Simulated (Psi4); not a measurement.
**CH2NOSn (SMILES O=C=[N][SnH2]): levels of theory compared**

We compute a comparison of 4 runs (UHF/STO-3G, UHF/3-21G, UHSE06/def2-SVP, UTPSSh/def2-SVP) of CH2NOSn. 

Program for the calculation: Psi4 1.11.

1 further run of the same task is left out (set aside as unsound or not needed).

**1. The system as given**

CH2NOSn has 6 atoms, charge 0, and is taken as a doublet. SMILES: `O=C=[N][SnH2]`. The Sn4–H5 distance was set to 2.236 Å, away from the relaxed value.

Bond lengths: O1–C2 1.169 Å, C2–N3 1.200 Å, N3–Sn4 2.028 Å, Sn4–H6 1.722 Å. Angles: O1–C2–N3 177.0°, C2–N3–Sn4 143.1°, N3–Sn4–H6 104.0°.

**2. Energy and forces at UHF/STO-3G (run 1)**

File job.py:

```python
import psi4

psi4.set_memory(1600000000)
psi4.set_num_threads(1)
psi4.set_output_file('psi4.out', False)

molecule = psi4.geometry("""
0 2
O      1.392116    -2.361628     1.652683
C      0.891216    -1.433128     1.149983
N      0.430416    -0.449128     0.640983
Sn    -1.246684     0.294572    -0.224317
H     -0.474600     1.299100    -2.067100
H     -1.841284     1.427172     0.927883
units angstrom
symmetry c1
no_reorient
no_com
""")

psi4.set_options({
    'reference': 'uhf',
    'puream': True,
    'e_convergence': 1e-09,
    'd_convergence': 1e-08,
    'scf_type': 'pk',
    'maxiter': 100,
})

result, w = psi4.gradient("hf/STO-3G", return_wfn=True)
psi4.oeprop(w, "QUADRUPOLE", "LOWDIN_CHARGES", "MAYER_INDICES", title="HF")
print('gradient / Eh bohr^-1')
print(result.np.round(6))
print(f'energy = {w.energy():.10f} Eh')
```

Started as:

```
$ python job.py
```

psi4.out:

```text
[...]
  Running in c1 symmetry.
[...]
  Nuclear repulsion =  279.120019857258285
[...]
  Multiplicity = 2
[...]
  Nalpha       = 37
  Nbeta        = 36
[...]
    Number of basis functions: 44
[...]
   @UHF iter   1: -6128.89027745875046   -3.97434e+00   1.48795e-02 ADIIS/DIIS
[...]
   @UHF iter  24: -6129.34043230704719    3.63798e-12   6.00037e-09 DIIS
[...]
   @S^2 Observed:                8.670104348E-01
[...]
  @UHF Final Energy: -6129.34043230704719
   => Energetics <=
    Nuclear Repulsion Energy =            279.1200198572582849
    One-Electron Energy =               -9031.6399748256408202
    Two-Electron Energy =                2623.1795226613348859
    Total Energy =                      -6129.3404323070471946
  UHF NO Occupations:
  HONO-2 :   35  A 1.9984255
  HONO-1 :   36  A 1.9414490
[...]
  -Total Gradient:
     Atom            X                  Y                   Z
    ------   -----------------  -----------------  -----------------
       1       -0.031053252208     0.054000123977    -0.030134876202
       2        0.027631686092    -0.046144353989     0.026854884746
       3        0.032870644979    -0.021462317421     0.015696532398
       4       -0.045432732008    -0.038042971102     0.037114952055
       5        0.028201783840     0.034866480017    -0.067013648111
       6       -0.012218131104     0.016783039127     0.017482155011
[...]
```

The script printed:

```text
gradient / Eh bohr^-1
[[-0.031053  0.054    -0.030135]
 [ 0.027632 -0.046144  0.026855]
 [ 0.032871 -0.021462  0.015697]
 [-0.045433 -0.038043  0.037115]
 [ 0.028202  0.034866 -0.067014]
 [-0.012218  0.016783  0.017482]]
energy = -6129.3404323070 Eh
```

Run time: 2.1 s. Hardware: 1 thread of Intel Xeon 6975P-C (Granite Rapids), shared host; peak memory 0.19 GiB.

**3. The energy at UHF/3-21G (run 2)**

File calc.in:

```
memory 1600 MB

molecule {
  0 2
  O      1.392116    -2.361628     1.652683
  C      0.891216    -1.433128     1.149983
  N      0.430416    -0.449128     0.640983
  Sn    -1.246684     0.294572    -0.224317
  H     -0.474600     1.299100    -2.067100
  H     -1.841284     1.427172     0.927883
  symmetry c1
}

set globals {
  basis         3-21G
  reference     uhf
  puream        true
  e_convergence 1e-09
  d_convergence 1e-08
  scf_type      pk
  maxiter       100
}

energy_value, wavefunction = energy('hf', return_wfn=True)
```

Started as:

```
$ psi4 -i calc.in -o calc.out -n 1
```

calc.out:

```text
[...]
  Running in c1 symmetry.
[...]
  Nuclear repulsion =  279.120019857258285
[...]
  Multiplicity = 2
[...]
  Nalpha       = 37
  Nbeta        = 36
[...]
    Number of basis functions: 62
[...]
   @UHF iter   1: -6163.30259441500402   -3.90704e+00   1.08818e-02 DIIS/ADIIS
[...]
   @UHF iter  21: -6163.63934355192305   -9.09495e-13   7.58499e-09 DIIS
[...]
   @S^2 Observed:                8.321865651E-01
[...]
  @UHF Final Energy: -6163.63934355192305
   => Energetics <=
    Nuclear Repulsion Energy =            279.1200198572582849
    One-Electron Energy =               -9055.6684940949107840
    Two-Electron Energy =                2612.9091306857289965
    Total Energy =                      -6163.6393435519230479
  UHF NO Occupations:
  HONO-2 :   35  A 1.9994396
  HONO-1 :   36  A 1.9590296
[...]
 Multipole Moments:
 ------------------------------------------------------------------------------------
     Multipole            Electronic (a.u.)      Nuclear  (a.u.)        Total (a.u.)
 ------------------------------------------------------------------------------------
 L = 1.  Multiply by 2.5417464519 to convert [e a0] to [Debye]
 Dipole X            :        -10.9813914            9.6262821           -1.3551094
 Dipole Y            :          5.7618815           -5.3888637            0.3730179
 Dipole Z            :         -5.7321390            5.3421961           -0.3899429
 Magnitude           :                                                    1.4586018
[...]
```

Run time: 1.8 s. Hardware: 1 thread of Intel Xeon 6975P-C (Granite Rapids), shared host; peak memory 0.21 GiB.

Run 3 isn't shown in full; the table further down has it.

**4. Energy and gradient at UTPSSh/def2-SVP (core potential) (run 4)**

File ch2nosn.dat:

```
memory 1.6 GB

molecule {
  0 2
  O      1.392116    -2.361628     1.652683
  C      0.891216    -1.433128     1.149983
  N      0.430416    -0.449128     0.640983
  Sn    -1.246684     0.294572    -0.224317
  H     -0.474600     1.299100    -2.067100
  H     -1.841284     1.427172     0.927883
  symmetry c1
}

set {
  reference uks
  puream true
  e_convergence 1e-09
  d_convergence 1e-08
  scf_type pk
  dft_radial_points 99
  dft_spherical_points 590
  maxiter 100
}

E, wfn = gradient("tpssh/def2-SVP", return_wfn=True)
oeprop(wfn, "LOWDIN_CHARGES", "DIPOLE", "MULLIKEN_CHARGES")
print_variables()
```

Started as:

```
$ psi4 -n 1 ch2nosn.dat ch2nosn.out
```

ch2nosn.out:

```text
[...]
    !!!  WARNING: ECP capability is in beta. Please check occupations closely.  !!!
[...]
  Running in c1 symmetry.
[...]
  Nuclear repulsion =  155.524930531524546
[...]
  Multiplicity = 2
[...]
  Nalpha       = 23
  Nbeta        = 22
[...]
    Number of basis functions: 78
[...]
   @UKS iter   1:  -383.04489200171406   -1.28035e+00   1.01560e-02 ADIIS/DIIS
[...]
   @UKS iter  18:  -383.32950667157252   -1.19371e-12   3.13748e-09 DIIS
[...]
   @S^2 Observed:                7.658171314E-01
[...]
  @UKS Final Energy:  -383.32950667157252
   => Energetics <=
    Nuclear Repulsion Energy =            155.5249305315245465
    One-Electron Energy =                -914.7860286670500045
    Two-Electron Energy =                 411.7115707479060802
    DFT Exchange-Correlation Energy =     -35.7799792839531605
    Empirical Dispersion Energy =           0.0000000000000000
    VV10 Nonlocal Energy =                  0.0000000000000000
    Total Energy =                       -383.3295066715725170
[...]
  -Total Gradient:
     Atom            X                  Y                   Z
    ------   -----------------  -----------------  -----------------
       1       -0.007364931964     0.014014236049    -0.007540193667
       2       -0.005426851753     0.006862009233    -0.003595152089
       3        0.004452626423    -0.016796382806     0.004504414946
       4       -0.006596000968    -0.016617581577     0.047000010591
       5        0.014636781481     0.018021333435    -0.035143231637
       6        0.000290516559    -0.005482670342    -0.005224456781
[...]
```

Wall time 42 s (1 thread of Intel Xeon 6975P-C (Granite Rapids), shared host); peak memory 1 GiB.

**5. The series**

```csv
run,level,task,core potential,energy (Eh),dipole moment (D),HOMO energy (eV),LUMO energy (eV),wall time
1,UHF/STO-3G,gradient,none,-6129.340432,3.63,-6.06,3.72,2.1 s
2,UHF/3-21G,energy,none,-6163.639344,3.71,-9.12,-0.62,1.8 s
3,UHSE06/def2-SVP (core potential),gradient,def2,-383.227333,2.97,-6.37,-4.43,39 s
4,UTPSSh/def2-SVP (core potential),gradient,def2,-383.329507,2.78,-6.26,-4.39,42 s
```

**6. Outcome**

| quantity | value |
| --- | --- |
| run 4: total energy | -383.32951 Eh |
| run 4: dipole moment | 2.78 D |
| run 4: HOMO energy (highest over α and β) | -6.26 eV |
| run 4: LUMO energy (lowest over α and β) | -4.39 eV |
| run 4: ⟨S²⟩ | 0.766 |
| run 4: largest force on an atom | 2.586 eV/Å |

What this shows: The dipole moment (its size) runs from 2.78 D (UTPSSh/def2-SVP) to 3.71 D (UHF/3-21G). The two ends differ in method and basis and core potential. Totals of different functionals can't be ranked against each other. Some runs of one species differ in core potentials or relativity; totals across that change don't compare. In run 1 the basis is minimal, so the values are rough. In runs 1, 2 relativity is left out where basis or elements ask for it. Spin contamination of the reference: run 1 ⟨S²⟩ = 0.87. All runs together took 86 s, the longest 42 s.
